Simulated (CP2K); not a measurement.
# BLYP-D3(BJ)/DZVP-MOLOPT-SR-GTH (core potential) run of CH7FSi2 (SMILES F[SiH2]C[SiH3])

What is the energy change on altering one bond length of CH7FSi2 at BLYP-D3(BJ)/DZVP-MOLOPT-SR-GTH (core potential)? 

Program for the calculation: CP2K 2026.2.

1 further run of the same task is left out (set aside as unsound or not needed).

### 1 The system as given

CH7FSi2: 11 atoms, total charge 0, spin state singlet. As SMILES, `F[SiH2]C[SiH3]`. The coordinates come from a PBE0-D4/def2-TZVP relaxation. This is one conformer, not always the lowest.

Bond lengths: F1–Si2 1.604 Å, Si2–C3 1.854 Å, C3–Si4 1.877 Å, Si2–H5 1.484 Å, Si2–H6 1.484 Å, C3–H7 1.097 Å, C3–H8 1.095 Å, Si4–H9 1.485 Å, Si4–H10 1.488 Å, Si4–H11 1.487 Å. Some angles: F1–Si2–C3 109.3°, Si2–C3–Si4 115.3°, F1–Si2–H5 107.5°, F1–Si2–H6 107.1°, C3–Si2–H5 110.7°, C3–Si2–H6 112.0°, Si2–C3–H7 107.4°, Si2–C3–H8 109.5°, Si4–C3–H7 108.3°, Si4–C3–H8 109.0°.

### 2 A single-point energy at BLYP-D3(BJ)/DZVP-MOLOPT-SR-GTH (core potential)

job.inp reads:

```
&GLOBAL
  PROJECT job
  RUN_TYPE ENERGY
  PRINT_LEVEL MEDIUM
&END GLOBAL

&FORCE_EVAL
  METHOD QS
  &DFT
    BASIS_SET_FILE_NAME BASIS_MOLOPT
    POTENTIAL_FILE_NAME GTH_POTENTIALS
    &QS
      METHOD GPW
      EPS_DEFAULT 1.0E-10
    &END QS
    &MGRID
      CUTOFF 400
      REL_CUTOFF 50
      NGRIDS 4
    &END MGRID
    &POISSON
      PERIODIC NONE
      POISSON_SOLVER MULTIPOLE
    &END POISSON
    &SCF
      SCF_GUESS ATOMIC
      EPS_SCF 1.0E-06
      MAX_SCF 100
      ADDED_MOS 5
      &DIAGONALIZATION
        ALGORITHM STANDARD
      &END DIAGONALIZATION
      &MIXING
        METHOD BROYDEN_MIXING
        ALPHA 0.3
        NBUFFER 8
      &END MIXING
    &END SCF
    &XC
      &XC_FUNCTIONAL BLYP
      &END XC_FUNCTIONAL
      &VDW_POTENTIAL
        POTENTIAL_TYPE PAIR_POTENTIAL
        &PAIR_POTENTIAL
          TYPE DFTD3(BJ)
          PARAMETER_FILE_NAME dftd3.dat
          REFERENCE_FUNCTIONAL BLYP
          R_CUTOFF 15
        &END PAIR_POTENTIAL
      &END VDW_POTENTIAL
    &END XC
    &PRINT
      &MOMENTS
        PERIODIC F
        REFERENCE COM
        MAX_MOMENT 1
      &END MOMENTS
      &MO ON
        ENERGIES T
        OCCUPATION_NUMBERS T
        NDIGITS 6
        &EACH
          QS_SCF 0
        &END EACH
        ADD_LAST NUMERIC
      &END MO
      &HIRSHFELD OFF
      &END HIRSHFELD
    &END PRINT
  &END DFT
  &SUBSYS
    &CELL
      ABC 10.1 11.9 11
      PERIODIC NONE
    &END CELL
    &COORD
      SCALED T
      F    0.34856931   0.66148319   0.53212273
      Si   0.50301485   0.64728151   0.56234091
      C    0.54444059   0.49565966   0.56880455
      Si   0.49430198   0.41154202   0.43196818
      H    0.57857921   0.70396218   0.46421364
      H    0.52726238   0.70434874   0.68025000
      H    0.65215347   0.48899580   0.57945000
      H    0.49983663   0.45824790   0.65002273
      H    0.34784653   0.40469328   0.42324091
      H    0.54649010   0.46542437   0.31975000
      H    0.54873762   0.29565126   0.43992273
    &END COORD
    &KIND F
      BASIS_SET DZVP-MOLOPT-SR-GTH-q7
      POTENTIAL GTH-BLYP-q7
    &END KIND
    &KIND Si
      BASIS_SET DZVP-MOLOPT-SR-GTH-q4
      POTENTIAL GTH-BLYP-q4
    &END KIND
    &KIND C
      BASIS_SET DZVP-MOLOPT-SR-GTH-q4
      POTENTIAL GTH-BLYP-q4
    &END KIND
    &KIND H
      BASIS_SET DZVP-MOLOPT-SR-GTH-q1
      POTENTIAL GTH-BLYP-q1
    &END KIND
  &END SUBSYS
&END FORCE_EVAL
```

Started as:

```
$ OMP_NUM_THREADS=1 cp2k.psmp job.inp > job.out
```

The log of the run (excerpt; [...] marks lines left out):

```text
CP2K| version string:                                       CP2K version 2026.2
[...]
 GLOBAL| Method name                                                        CP2K
[...]
 GLOBAL| Run type                                                         ENERGY
[...]
 DFT| Spin restricted Kohn-Sham (RKS) calculation                            RKS
 DFT| Multiplicity                                                             1
[...]
 DFT| Charge                                                                   0
[...]
 FUNCTIONAL| BECKE88:
 FUNCTIONAL| LYP:
[...]
 QS| Method:                                                                 GPW
[...]
 QS| Density cutoff [a.u.]:                                                200.0
[...]
 QS| Relative density cutoff [a.u.]:                                        25.0
[...]
                             - Atoms:                                         11
[...]
                             - Spherical basis functions:                     87
[...]
 Number of electrons:                                                         26
[...]
     1 NoMix/Diag. 0.30E+00    3.8     1.23382963       -40.8520962069 -4.09E+01
[...]
    42 Broy./Diag. 0.30E+00    4.9     0.00000025       -41.9140038612 -1.58E-05
  *** SCF run converged in    42 steps ***
[...]
  Overlap energy of the core charge distribution:               0.00000057013151
  Self energy of the core charge distribution:               -108.38037649006020
  Core Hamiltonian energy:                                     30.42885581166864
  Hartree energy:                                              47.35152384252729
  Exchange-correlation energy:                                -11.29534171323921
  Dispersion energy:                                           -0.01866588222525
  Total energy:                                               -41.91400386119722
[...]
                     Mulliken Population Analysis
 #  Atom  Element  Kind  Atomic population                           Net charge
       1     F        1          7.351283                             -0.351283
       2     Si       2          3.602450                              0.397550
       3     C        3          4.406983                             -0.406983
       4     Si       2          3.961502                              0.038498
       5     H        4          0.968916                              0.031084
       6     H        4          0.967461                              0.032539
       7     H        4          0.922177                              0.077823
       8     H        4          0.919728                              0.080272
       9     H        4          0.965052                              0.034948
      10     H        4          0.968154                              0.031846
      11     H        4          0.966295                              0.033705
 # Total charge                             26.000000                 -0.000000
[...]
  Dipole moment [Debye]
    X=  0.1544883E+01 Y= -0.6169184E+00 Z=  0.7177388E+00  Total=      1.8117397
 ENERGY| Total FORCE_EVAL ( QS ) energy [hartree]            -41.914003861197223
[...]
```

Run time: 3.8 min. Hardware: 1 thread of AMD EPYC, shared host; peak memory 1.8 GiB.

### 3 The distorted shape at the same level

qs.inp reads:

```
&FORCE_EVAL
   METHOD Quickstep
   &DFT
      BASIS_SET_FILE_NAME BASIS_MOLOPT
      POTENTIAL_FILE_NAME GTH_POTENTIALS
      CHARGE 0
      MULTIPLICITY 1
      &QS
         METHOD GPW
         EPS_DEFAULT 1.0E-10
      &END QS
      &MGRID
         CUTOFF 400
         REL_CUTOFF 50
         NGRIDS 4
      &END MGRID
      &POISSON
         PERIODIC NONE
         POISSON_SOLVER MULTIPOLE
      &END POISSON
      &SCF
         SCF_GUESS ATOMIC
         EPS_SCF 1.0E-06
         MAX_SCF 80
         ADDED_MOS 10
         &DIAGONALIZATION
            ALGORITHM STANDARD
         &END DIAGONALIZATION
         &MIXING
            METHOD BROYDEN_MIXING
            ALPHA 0.3
            NBUFFER 8
         &END MIXING
      &END SCF
      &XC
         &XC_FUNCTIONAL BLYP
         &END XC_FUNCTIONAL
         &VDW_POTENTIAL
            POTENTIAL_TYPE PAIR_POTENTIAL
            &PAIR_POTENTIAL
               TYPE DFTD3(BJ)
               PARAMETER_FILE_NAME dftd3.dat
               REFERENCE_FUNCTIONAL BLYP
               R_CUTOFF 15
            &END PAIR_POTENTIAL
         &END VDW_POTENTIAL
      &END XC
      &PRINT
         &MOMENTS
            PERIODIC F
            REFERENCE COM
            MAX_MOMENT 1
         &END MOMENTS
         &MO ON
            ENERGIES T
            OCCUPATION_NUMBERS T
            NDIGITS 6
            &EACH
               QS_SCF 0
            &END EACH
            ADD_LAST NUMERIC
         &END MO
         &HIRSHFELD OFF
         &END HIRSHFELD
      &END PRINT
   &END DFT
   &SUBSYS
      &CELL
         ABC [angstrom] 10.6 14 10.9
         PERIODIC NONE
      &END CELL
      &COORD
         UNIT bohr
         F     -4.0273503     7.2425095     0.2204932
         Si    -1.0795665     6.9231458     0.8486382
         C      0.6598924    -0.5780672     1.1442292
         Si    -0.2970649    -2.4696831    -1.7001866
         H      0.3626725     8.1977661    -1.1911322
         H     -0.6167726     8.2064588     3.2996130
         H      2.7157254    -0.7279225     1.3655161
         H     -0.1914293    -1.4193733     2.8325105
         H     -3.0923478    -2.6236958    -1.8816003
         H      0.6990097    -1.2579907    -4.0328645
         H      0.7419065    -5.0758044    -1.5348356
      &END COORD
      &TOPOLOGY
         &CENTER_COORDINATES
         &END CENTER_COORDINATES
      &END TOPOLOGY
      &KIND F
         BASIS_SET DZVP-MOLOPT-SR-GTH-q7
         POTENTIAL GTH-BLYP-q7
      &END KIND
      &KIND Si
         BASIS_SET DZVP-MOLOPT-SR-GTH-q4
         POTENTIAL GTH-BLYP-q4
      &END KIND
      &KIND C
         BASIS_SET DZVP-MOLOPT-SR-GTH-q4
         POTENTIAL GTH-BLYP-q4
      &END KIND
      &KIND H
         BASIS_SET DZVP-MOLOPT-SR-GTH-q1
         POTENTIAL GTH-BLYP-q1
      &END KIND
   &END SUBSYS
&END FORCE_EVAL

&GLOBAL
   PROJECT qs
   RUN_TYPE ENERGY
   PRINT_LEVEL MEDIUM
&END GLOBAL
```

Started as:

```
$ OMP_NUM_THREADS=1 cp2k.psmp qs.inp > qs.out
```

The log of the run (excerpt; [...] marks lines left out):

```text
CP2K| version string:                                       CP2K version 2026.2
[...]
 GLOBAL| Method name                                                        CP2K
[...]
 GLOBAL| Run type                                                         ENERGY
[...]
 DFT| Spin restricted Kohn-Sham (RKS) calculation                            RKS
 DFT| Multiplicity                                                             1
[...]
 DFT| Charge                                                                   0
[...]
 FUNCTIONAL| BECKE88:
 FUNCTIONAL| LYP:
[...]
 QS| Method:                                                                 GPW
[...]
 QS| Density cutoff [a.u.]:                                                200.0
[...]
 QS| Relative density cutoff [a.u.]:                                        25.0
[...]
                             - Atoms:                                         11
[...]
                             - Spherical basis functions:                     87
[...]
 Number of electrons:                                                         26
[...]
     1 NoMix/Diag. 0.30E+00    4.6     1.23831003       -40.6814027647 -4.07E+01
[...]
    72 Broy./Diag. 0.30E+00    5.4     0.00000097       -41.7491879313  3.31E-06
  *** SCF run converged in    72 steps ***
[...]
  Overlap energy of the core charge distribution:               0.00000056887803
  Self energy of the core charge distribution:               -108.38037649006020
  Core Hamiltonian energy:                                     30.13041772408726
  Hartree energy:                                              47.63257780129653
  Exchange-correlation energy:                                -11.11875988222035
  Dispersion energy:                                           -0.01304765327517
  Total energy:                                               -41.74918793129389
[...]
  Dipole moment [Debye]
    X=  0.1300336E+01 Y=  0.5180557E+00 Z=  0.6510940E+00  Total=      1.5437548
 ENERGY| Total FORCE_EVAL ( QS ) energy [hartree]            -41.749187931293889
[...]
```

Run time: 7.4 min. Hardware: 1 thread of AMD EPYC, shared host; peak memory 2.2 GiB.

### 4 What came out

Level: BLYP-D3(BJ)/DZVP-MOLOPT-SR-GTH (core potential).

```
                                                          quantity          value
                                         first shape: total energy   -41.91400 Eh
                                        first shape: dipole moment         1.81 D
                                          first shape: HOMO energy       -7.43 eV
                                          first shape: LUMO energy       -0.21 eV
                                        first shape: HOMO–LUMO gap        7.22 eV
                                    first shape: dispersion energy  -49.01 kJ/mol
                                     distorted shape: total energy   -41.74919 Eh
                                    distorted shape: dipole moment         1.54 D
                                      distorted shape: HOMO energy       -5.08 eV
                                      distorted shape: LUMO energy       -4.31 eV
                                    distorted shape: HOMO–LUMO gap        0.78 eV
                                distorted shape: dispersion energy  -34.26 kJ/mol
energy change with the Si2–C3 bond stretched from 1.854 to 4.078 Å       4.485 eV
```

One bond (distorted shape) is far stretched, which a spin-restricted single reference describes badly; a broken-symmetry solution may lie lower. With the Si2–C3 bond stretched from 1.854 to 4.078 Å the energy rises by 4.48 eV (433 kJ/mol). The first shape isn't relaxed at this level, so the change isn't measured from a minimum. A restricted reference can't describe the breaking bond well at this length.
